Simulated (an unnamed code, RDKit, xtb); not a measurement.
**C2H8N2O2Si: ranking a sample of isomers**

Which of a sample of isomers of C2H8N2O2Si is the most stable in the gas at 298.15 K, and what are its properties? The sample is small against all isomers, and the most stable one of this formula need not be in it.

The funnel: GFN2-xTB relaxations, single points with a density functional, relaxations at PBE0-D3(BJ)/def2-SVP, harmonic vibrations (at GFN2-xTB), and a last energy at a higher level. All values are calculated.

## 1. Drawing up candidates

Isomers were taken from a list of plausible structures; this is a sample, not all of them. That gives 4 candidates.

```
label             SMILES     spin
 c271   CC(=O)O[SiH](N)N  singlet
 c615    CO[Si@H](N)NC=O  singlet
 c758    CO[Si](N)(N)C=O  singlet
 c831  CN[Si@H](N)C(=O)O  singlet
```

Candidates are built by distance geometry, with a force field where one applies, in up to four conformers (letters a to d).

## 2. First filter: tight binding

All 14 starts are relaxed the same way. One of them, c831b (taken from a list of plausible isomers, embedded by distance geometry and MMFF94), in full:

Input file start.xyz:

```xyz
15
c831b
C     -1.431045     1.319280    -0.558542
C      0.114160    -0.985493     1.891420
N     -1.332621    -0.171827    -0.649322
N     -0.598262    -2.564112    -0.563073
O      1.132603    -1.405723     2.469286
O     -0.889429    -0.463602     2.640598
Si    -0.064502    -1.037683     0.015651
H     -1.530740     1.601775     0.513634
H     -2.276827     1.676771    -1.047498
H     -0.552320     1.791908    -0.959584
H     -2.201948    -0.567340    -0.307746
H      1.139650    -0.740761    -0.699761
H      0.180269    -3.229033    -0.573000
H     -0.768907    -2.378262    -1.611754
H     -0.618998    -0.545700     3.575563
```

On the command line:

```bash
$ xtb start.xyz --gfn 2 --opt
```

Log, shortened:

```text
* xtb version 6.7.1
[...]
          :  # basis functions                  42          :
[...]
          :  # electrons                        42          :
[...]
          :  Hamiltonian                  GFN2-xTB          :
[...]
          :  net charge                          0          :
          :  unpaired electrons                  0          :
[...]
   *** convergence criteria satisfied after 12 iterations ***
[...]
   *** GEOMETRY OPTIMIZATION CONVERGED AFTER 46 ITERATIONS ***
[...]
   *** convergence criteria satisfied after 3 iterations ***
[...]
         ::                     SUMMARY                     ::
         :::::::::::::::::::::::::::::::::::::::::::::::::::::
         :: total energy             -24.092925275259 Eh    ::
         :: gradient norm              0.000678619775 Eh/a0 ::
         :: HOMO-LUMO gap              3.253997919436 eV    ::
         ::.................................................::
         :: SCC energy               -24.329214327613 Eh    ::
         :: -> isotropic ES            0.079421751362 Eh    ::
         :: -> anisotropic ES          0.005053787253 Eh    ::
         :: -> anisotropic XC          0.002633265307 Eh    ::
         :: -> dispersion             -0.009609376608 Eh    ::
         :: repulsion energy           0.236289052354 Eh    ::
         :: add. restraining           0.000000000000 Eh    ::
         :: total charge              -0.000000000000 e     ::
         :::::::::::::::::::::::::::::::::::::::::::::::::::::
[...]
        21        2.0000           -0.3594212              -9.7803 (HOMO)
        22                         -0.2398389              -6.5263 (LUMO)
[...]
     #   Z          covCN         q      C6AA      α(0)
     1   6          3.711    -0.032    21.290     6.594
     2   6          2.580     0.241    23.006     7.842
     3   7          2.588    -0.316    28.138     7.878
     4   7          2.541    -0.396    30.291     8.174
     5   8          0.858    -0.428    22.238     6.323
     6   8          1.664    -0.394    20.732     6.147
     7  14          3.468     0.484   102.457    19.669
     8   1          0.924     0.029     2.594     2.519
     9   1          0.924     0.039     2.468     2.457
    10   1          0.925     0.040     2.451     2.448
    11   1          0.861     0.157     1.351     1.821
    12   1          0.917    -0.067     4.545     3.334
    13   1          0.861     0.170     1.275     1.769
    14   1          0.861     0.159     1.342     1.815
[...]
     #   Z sym  total        # sym  WBO       # sym  WBO       # sym  WBO
 ---------------------------------------------------------------------------
     1   6      3.982 --     3      1.038    10      0.990     9      0.982
                             8      0.980
     2   6      3.822 --     5      1.805     6      1.152     7      0.741
     3   7      3.266 --     7      1.130     1      1.038    11      0.955
     4   7      3.224 --     7      1.170    14      0.966    13      0.963
     5   8      2.036 --     2      1.805     6      0.173
     6   8      2.192 --     2      1.152    15      0.867     5      0.173
     7  14      3.982 --     4      1.170     3      1.130    12      0.868
                             2      0.741
     8   1      0.999 --     1      0.980
     9   1      0.998 --     1      0.982
    10   1      0.998 --     1      0.990
    11   1      0.975 --     3      0.955
[...]
molecular dipole:
                 x           y           z       tot (Debye)
 q only:       -0.303       0.487      -0.859
   full:       -0.290       0.500      -0.392       1.775
molecular quadrupole (traceless):
[...]
          | TOTAL ENERGY              -24.092925275259 Eh   |
          | GRADIENT NORM               0.000678619775 Eh/α |
          | HOMO-LUMO GAP               3.253997919436 eV   |
           -------------------------------------------------
[...]
```

## 3. Distinct minima at GFN2-xTB

14 of the 14 relaxations converged; 1 ended on a minimum already found. 13 distinct structures remain:

```
label  start       SMILES after     spin  energy (kcal/mol)
c271a  drawn   CC(=O)O[SiH](N)N  singlet                0.0
c271b  drawn   CC(=O)O[SiH](N)N  singlet                0.5
c271c  drawn   CC(=O)O[SiH](N)N  singlet                3.0
c271d  drawn   CC(=O)O[SiH](N)N  singlet                3.9
c615b  drawn    CO[Si@H](N)NC=O  singlet                4.2
c615c  drawn    CO[Si@H](N)NC=O  singlet                5.5
c615a  drawn    CO[Si@H](N)NC=O  singlet                6.4
c831b  drawn  CN[Si@H](N)C(=O)O  singlet               44.9
c831d  drawn  CN[Si@H](N)C(=O)O  singlet               45.3
c831a  drawn  CN[Si@H](N)C(=O)O  singlet               45.4
c831c  drawn  CN[Si@H](N)C(=O)O  singlet               46.2
c758b  drawn    CO[Si](N)(N)C=O  singlet               48.0
c758a  drawn    CO[Si](N)(N)C=O  singlet               48.9
```

## 4. Single points on the low minima

A choice of the minima (the low ones first, few conformers of a pattern, up to a cap) and the lowest that fell apart get a single point at r2SCAN-D4/def2-SVP on the tight-binding geometry, and one at HF/STO-3G for comparison. The lowest singlets are also tried as triplets at the same geometry (label ending in t). Within 30 kcal/mol but not screened, among others: c271c, c271d, c615a. The first, c271a:

Input file input.yaml:

```yaml
crystal:
  periodic: [false, false, false]
  atoms:
    - symbol: C
      position_ang: [-3.323347, -0.589076, 0.600439]
    - symbol: C
      position_ang: [-1.984544, -0.987671, 0.033751]
    - symbol: N
      position_ang: [1.112019, -1.717882, 0.413735]
    - symbol: N
      position_ang: [1.492877, 0.995982, 0.517111]
    - symbol: O
      position_ang: [-1.776914, -2.020572, -0.549267]
    - symbol: O
      position_ang: [-1.052589, -0.080848, 0.256454]
    - symbol: Si
      position_ang: [0.549098, -0.227688, -0.225051]
    - symbol: H
      position_ang: [-4.085049, -1.296011, 0.285971]
    - symbol: H
      position_ang: [-3.576205, 0.414554, 0.268563]
    - symbol: H
      position_ang: [-3.256450, -0.581277, 1.686629]
    - symbol: H
      position_ang: [0.561797, 0.022684, -1.662384]
    - symbol: H
      position_ang: [0.524108, -2.519769, 0.240860]
    - symbol: H
      position_ang: [2.077969, -1.962646, 0.272112]
    - symbol: H
      position_ang: [1.755407, 0.880083, 1.481713]
    - symbol: H
      position_ang: [1.267986, 1.958161, 0.332266]
basis:
  gaussian: {orbitals: def2-SVP}
hamiltonian: {xc: r2scan, dispersion: d4}
scf: {lower_state_search: off}
```

On the command line:

```bash
$ dft run input.yaml --threads 4 --pin off --max-ram 7830MiB --events-out events.jsonl --progress --plain --runs-dir runs
```

Log, shortened:

```text
Warning: RAYON_NUM_THREADS=4 ignored (pool sized by the plan → 4); use --threads N
Functional definition: r2SCAN
  name "r2SCAN"
[...]
1606 factors; their error is unknown
[...]
mean field -17144.29046438 eV, -630.0410537486 hartree, gradient 5.6e-6 eV, S^2 0.000000; 0 other end points of the search recorded, 0 dependent functions left out
reference -17144.29047597 eV, -630.0410541743 hartree; 32, 32 occupied and 110, 110 virtual orbitals, 1606 factors
Total energy: -17144.37995561 eV, -630.0443424905 hartree
Checks for a lower state left out: stability, starts, cluster_reference, orbital_swaps, neighbouring_geometries, increment
```

Run time: 1.5 s. Hardware: 4 threads of Arm Neoverse V2, shared host; peak memory 0.19 GiB.

Relative energies in kcal/mol, each column from its lowest structure that stays in one piece:

```
 label            SMILES     spin  GFN2-xTB  HF/STO-3G  r2SCAN-D4/def2-SVP
 c271a  CC(=O)O[SiH](N)N  singlet       0.0        0.0                 0.0
 c271b  CC(=O)O[SiH](N)N  singlet       0.5        1.1                 1.3
 c615b   CO[Si@H](N)NC=O  singlet       4.2       15.4                17.1
 c615c   CO[Si@H](N)NC=O  singlet       5.5       19.2                18.8
c271at  CC(=O)O[SiH](N)N  triplet         –          –               119.1
c615bt   CO[Si@H](N)NC=O  triplet         –          –               134.0
```


## 5. Refinement at PBE0-D3(BJ)/def2-SVP

3 candidates are relaxed at PBE0-D3(BJ)/def2-SVP (chosen among the lowest in one piece, one conformer a pattern, with other spins of them). The first, c271a:

Input file input.yaml:

```yaml
crystal:
  periodic: [false, false, false]
  atoms:
    - {symbol: C, position_ang: [-3.323347, -0.589076, 0.600439]}
    - {symbol: C, position_ang: [-1.984544, -0.987671, 0.033751]}
    - {symbol: "N", position_ang: [1.112019, -1.717882, 0.413735]}
    - {symbol: "N", position_ang: [1.492877, 0.995982, 0.517111]}
    - {symbol: O, position_ang: [-1.776914, -2.020572, -0.549267]}
    - {symbol: O, position_ang: [-1.052589, -0.080848, 0.256454]}
    - {symbol: Si, position_ang: [0.549098, -0.227688, -0.225051]}
    - {symbol: H, position_ang: [-4.085049, -1.296011, 0.285971]}
    - {symbol: H, position_ang: [-3.576205, 0.414554, 0.268563]}
    - {symbol: H, position_ang: [-3.256450, -0.581277, 1.686629]}
    - {symbol: H, position_ang: [0.561797, 0.022684, -1.662384]}
    - {symbol: H, position_ang: [0.524108, -2.519769, 0.240860]}
    - {symbol: H, position_ang: [2.077969, -1.962646, 0.272112]}
    - {symbol: H, position_ang: [1.755407, 0.880083, 1.481713]}
    - {symbol: H, position_ang: [1.267986, 1.958161, 0.332266]}
basis:
  gaussian: {orbitals: def2-SVP}
relax: {f_tol: 0.006}
hamiltonian: {xc: {name: PBE0}, dispersion: d3bj}
scf: {lower_state_search: "off"}
```

On the command line:

```bash
$ dft run input.yaml --threads 4 --pin off --max-ram 7830MiB --events-out events.jsonl --progress --plain --runs-dir runs
```

Log:

```text
Warning: RAYON_NUM_THREADS=4 ignored (pool sized by the plan → 4); use --threads N
The last accepted step is kept in runs//last_step.txt (removed where the run ends without a failure and the disk answers)
Functional definition: PBE0
  name "PBE0"
  parameter a = 0.25
  parameter kappa = 0.804
  parameter beta = 0.06672455060314922
  exchange = (1 - a)*pbe_x(kappa = kappa, mu = beta*pi^2/3) + a*exact_x
  correlation = pbe_c(beta = beta)
these checks for a lower state are left out or cut short: stability, starts, cluster_reference, orbital_swaps, neighbouring_geometries, increment
1538 factors; integrals over basis functions are off by at most 5.8e-4 eV
mean field evaluation 1: about -17122.5654 eV, gradient 8.5e1 eV
mean field evaluation 2: about -17113.0287 eV, gradient 1.1e2 eV
mean field evaluation 4: about -17136.2493 eV, gradient 6.3e0 eV
mean field evaluation 8: about -17136.3556 eV, gradient 2.9e-1 eV
mean field evaluation 16: about -17136.3558 eV, gradient 4.5e-5 eV
mean field -17136.35579386 eV, -629.7494599853 hartree, gradient 6.8e-6 eV, S^2 0.000000; 0 other end points of the search recorded, 0 dependent functions left out
the calculation of the forces begins
reference -17136.35582573 eV, -629.7494611566 hartree; 32, 32 occupied and 110, 110 virtual orbitals, 1538 factors
relax step   1: F+E_penalty+E_count = -17136.64689003 eV  Δ(F+E_penalty+E_count) = +0.000e0 eV  max|allowed force component| = 1.176e0 eV/Å  Δτ_max = 0.0000 Å  (17 SCF iters, accepted)
these checks for a lower state are left out or cut short: stability, starts, cluster_reference, orbital_swaps, neighbouring_geometries, increment
1538 factors; integrals over basis functions are off by at most 6.2e-4 eV
mean field -17136.41920997 eV, -629.7517904843 hartree, gradient 2.3e-6 eV, S^2 0.000000; 0 other end points of the search recorded, 0 dependent functions left out
the calculation of the forces begins
reference -17136.41924208 eV, -629.7517916645 hartree; 32, 32 occupied and 110, 110 virtual orbitals, 1538 factors
relax step   2: F+E_penalty+E_count = -17136.70904333 eV  Δ(F+E_penalty+E_count) = -6.215e-2 eV  max|allowed force component| = 7.181e-1 eV/Å  Δτ_max = 0.0984 Å  (21 SCF iters, accepted)
these checks for a lower state are left out or cut short: stability, starts, cluster_reference, orbital_swaps, neighbouring_geometries, increment
1538 factors; integrals over basis functions are off by at most 6.5e-4 eV
mean field evaluation 32: about -17136.4397 eV, gradient 2.0e-4 eV
mean field -17136.43969917 eV, -629.7525434483 hartree, gradient 9.8e-7 eV, S^2 0.000000; 0 other end points of the search recorded, 0 dependent functions left out
the calculation of the forces begins
reference -17136.43973145 eV, -629.7525446346 hartree; 32, 32 occupied and 110, 110 virtual orbitals, 1538 factors
relax step   3: F+E_penalty+E_count = -17136.72850081 eV  Δ(F+E_penalty+E_count) = -1.946e-2 eV  max|allowed force component| = 5.515e-1 eV/Å  Δτ_max = 0.1504 Å  (20 SCF iters, accepted)
[... from here on, the SCF cycles and remarks between the steps are left out ...]
relax step   4: F+E_penalty+E_count = -17136.73247648 eV  Δ(F+E_penalty+E_count) = -3.976e-3 eV  max|allowed force component| = 3.851e-1 eV/Å  Δτ_max = 0.0504 Å  (20 SCF iters, accepted)
relax step   5: F+E_penalty+E_count = -17136.70341077 eV  Δ(F+E_penalty+E_count) = +2.907e-2 eV  max|allowed force component| = 7.352e-1 eV/Å  Δτ_max = 0.1341 Å  (20 SCF iters, rejected (line search))
relax step   6: F+E_penalty+E_count = -17136.74474448 eV  Δ(F+E_penalty+E_count) = -1.227e-2 eV  max|allowed force component| = 1.652e-1 eV/Å  Δτ_max = 0.0476 Å  (20 SCF iters, accepted)
relax step   7: F+E_penalty+E_count = -17136.74559782 eV  Δ(F+E_penalty+E_count) = -8.533e-4 eV  max|allowed force component| = 1.729e-1 eV/Å  Δτ_max = 0.1000 Å  (20 SCF iters, accepted)
relax step   8: F+E_penalty+E_count = -17136.74717159 eV  Δ(F+E_penalty+E_count) = -1.574e-3 eV  max|allowed force component| = 1.361e-1 eV/Å  Δτ_max = 0.0340 Å  (21 SCF iters, accepted)
relax step   9: F+E_penalty+E_count = -17136.74764257 eV  Δ(F+E_penalty+E_count) = -4.710e-4 eV  max|allowed force component| = 5.261e-2 eV/Å  Δτ_max = 0.0203 Å  (22 SCF iters, accepted)
relax step  10: F+E_penalty+E_count = -17136.74780822 eV  Δ(F+E_penalty+E_count) = -1.656e-4 eV  max|allowed force component| = 2.167e-2 eV/Å  Δτ_max = 0.0089 Å  (14 SCF iters, accepted)
relax step  11: F+E_penalty+E_count = -17136.74782826 eV  Δ(F+E_penalty+E_count) = -2.004e-5 eV  max|allowed force component| = 1.488e-2 eV/Å  Δτ_max = 0.0043 Å  (14 SCF iters, accepted)
relax step  12: F+E_penalty+E_count = -17136.74783683 eV  Δ(F+E_penalty+E_count) = -8.569e-6 eV  max|allowed force component| = 1.038e-2 eV/Å  Δτ_max = 0.0023 Å  (14 SCF iters, accepted)
these checks for a lower state are left out or cut short: stability, starts, cluster_reference, orbital_swaps, neighbouring_geometries, increment
1538 factors; integrals over basis functions are off by at most 6.2e-4 eV
mean field evaluation 96: about -17136.4582 eV, gradient 5.5e-2 eV
mean field -17136.45816058 eV, -629.7532218926 hartree, gradient 2.7e-6 eV, S^2 0.000000; 0 other end points of the search recorded, 0 dependent functions left out
the calculation of the forces begins
reference -17136.45819264 eV, -629.7532230710 hartree; 32, 32 occupied and 110, 110 virtual orbitals, 1538 factors
relax step  13: F+E_penalty+E_count = -17136.74784197 eV  Δ(F+E_penalty+E_count) = -5.147e-6 eV  max|allowed force component| = 4.773e-3 eV/Å  Δτ_max = 0.0009 Å  (13 SCF iters, accepted)
Total energy: -17136.74787404 eV, -629.7638686660 hartree
Atom 0 at    -3.364375    -0.635872     0.587335 Å, force    -0.000358     0.000280    -0.000440 eV/Å
Atom 1 at    -1.992544    -0.969808     0.080397 Å, force     0.001135    -0.004773    -0.000973 eV/Å
Atom 2 at     1.084846    -1.743159     0.365839 Å, force     0.001798     0.000653    -0.000702 eV/Å
Atom 3 at     1.545086     0.979250     0.545114 Å, force    -0.000626    -0.000220    -0.000230 eV/Å
Atom 4 at    -1.722188    -1.960310    -0.559478 Å, force    -0.001625     0.004258     0.001645 eV/Å
Atom 5 at    -1.083521    -0.056422     0.408381 Å, force     0.000395    -0.000026     0.000497 eV/Å
Atom 6 at     0.542935    -0.208743    -0.159989 Å, force     0.000606    -0.000663     0.000798 eV/Å
Atom 7 at    -4.074318    -1.418316     0.297954 Å, force     0.000008    -0.000191     0.000201 eV/Å
Atom 8 at    -3.681214     0.335664     0.180591 Å, force    -0.000113     0.000009    -0.000510 eV/Å
Atom 9 at    -3.336088    -0.531875     1.681906 Å, force     0.000023     0.000263    -0.000170 eV/Å
Atom 10 at     0.457973     0.111957    -1.610537 Å, force     0.000014     0.000116    -0.000219 eV/Å
Atom 11 at     0.501374    -2.537739     0.122416 Å, force    -0.000673     0.000142    -0.000090 eV/Å
Atom 12 at     2.073311    -1.960715     0.317418 Å, force    -0.000712    -0.000147     0.000440 eV/Å
Atom 13 at     1.738530     0.971847     1.539838 Å, force     0.000332    -0.000279    -0.000148 eV/Å
Atom 14 at     1.596355     1.912266     0.155718 Å, force    -0.000204     0.000577    -0.000099 eV/Å
Dipole moment:     0.165022     0.340372     0.259839 e Å
Checks for a lower state left out: stability, starts, cluster_reference, orbital_swaps, neighbouring_geometries, increment
```

Run time: 24 s. Hardware: 4 threads of Arm Neoverse V2, shared host; peak memory 0.36 GiB.

Energy change by step (eV): 0.0000, -0.0622, -0.0816, -0.0856, -0.0565, -0.0979, -0.0987, -0.1003, -0.1008, -0.1009, -0.1009, -0.1009, -0.1010.

After the run. Bond lengths: C1–C2 1.500 Å, C2–O5 1.210 Å, C2–O6 1.330 Å, N3–Si7 1.710 Å, N4–Si7 1.707 Å, O6–Si7 1.730 Å, C1–H8 1.095 Å, C1–H9 1.100 Å, C1–H10 1.100 Å, Si7–H11 1.488 Å, N3–H12 1.015 Å, N3–H13 1.013 Å, N4–H14 1.013 Å, N4–H15 1.012 Å. Some angles: C1–C2–O5 124.4°, C1–C2–O6 112.9°, O5–C2–O6 122.7°, C2–O6–Si7 120.1°, N3–Si7–N4 108.1°, N3–Si7–O6 106.0°, N4–Si7–O6 110.8°, C2–C1–H8 110.1°, C2–C1–H9 109.6°, C2–C1–H10 109.5°.

## 6. Ranking at PBE0-D3(BJ)/def2-SVP

```
 label     spin  r2SCAN-D4/def2-SVP (kcal/mol)  PBE0-D3(BJ)/def2-SVP, relaxed (kcal/mol)  time
 c271a  singlet                            0.0                                       0.0  24 s
 c615b  singlet                           17.1                                      16.3  29 s
c271at  triplet                          119.1                                      96.7  77 s
```

c271a: Bond lengths: C1–C2 1.500 Å, C2–O5 1.210 Å, C2–O6 1.330 Å, N3–Si7 1.710 Å, N4–Si7 1.707 Å, O6–Si7 1.730 Å, C1–H8 1.095 Å, C1–H9 1.100 Å, C1–H10 1.100 Å, Si7–H11 1.488 Å, N3–H12 1.015 Å, N3–H13 1.013 Å, N4–H14 1.013 Å, N4–H15 1.012 Å. Some angles: C1–C2–O5 124.4°, C1–C2–O6 112.9°, O5–C2–O6 122.7°, C2–O6–Si7 120.1°, N3–Si7–N4 108.1°, N3–Si7–O6 106.0°, N4–Si7–O6 110.8°, C2–C1–H8 110.1°, C2–C1–H9 109.6°, C2–C1–H10 109.5°.

c615b: Bond lengths: C2–N4 1.357 Å, C1–O5 1.402 Å, C2–O6 1.212 Å, N3–Si7 1.712 Å, N4–Si7 1.770 Å, O5–Si7 1.659 Å, C1–H8 1.104 Å, C1–H9 1.105 Å, C1–H10 1.101 Å, Si7–H11 1.485 Å, N3–H12 1.015 Å, N3–H13 1.015 Å, N4–H14 1.015 Å, C2–H15 1.117 Å. Some angles: C2–N4–Si7 120.5°, N4–C2–O6 123.5°, C1–O5–Si7 123.8°, N3–Si7–N4 116.5°, N3–Si7–O5 110.4°, N4–Si7–O5 98.5°, C2–N4–H14 118.2°, Si7–N4–H14 121.2°, N4–C2–H15 114.3°, O6–C2–H15 122.2°.

c271at: Bond lengths: C1–C2 1.491 Å, C2–O5 1.348 Å, C2–O6 1.365 Å, N3–Si7 1.714 Å, N4–Si7 1.705 Å, O6–Si7 1.706 Å, C1–H8 1.099 Å, C1–H9 1.099 Å, C1–H10 1.107 Å, Si7–H11 1.490 Å, N3–H12 1.014 Å, N3–H13 1.013 Å, N4–H14 1.013 Å, N4–H15 1.013 Å. Some angles: C1–C2–O5 116.2°, C1–C2–O6 115.9°, O5–C2–O6 107.9°, C2–O6–Si7 123.6°, N3–Si7–N4 107.8°, N3–Si7–O6 104.6°, N4–Si7–O6 112.3°, C2–C1–H8 110.9°, C2–C1–H9 108.9°, C2–C1–H10 111.0°.

(Continued in part 2 of 2.)
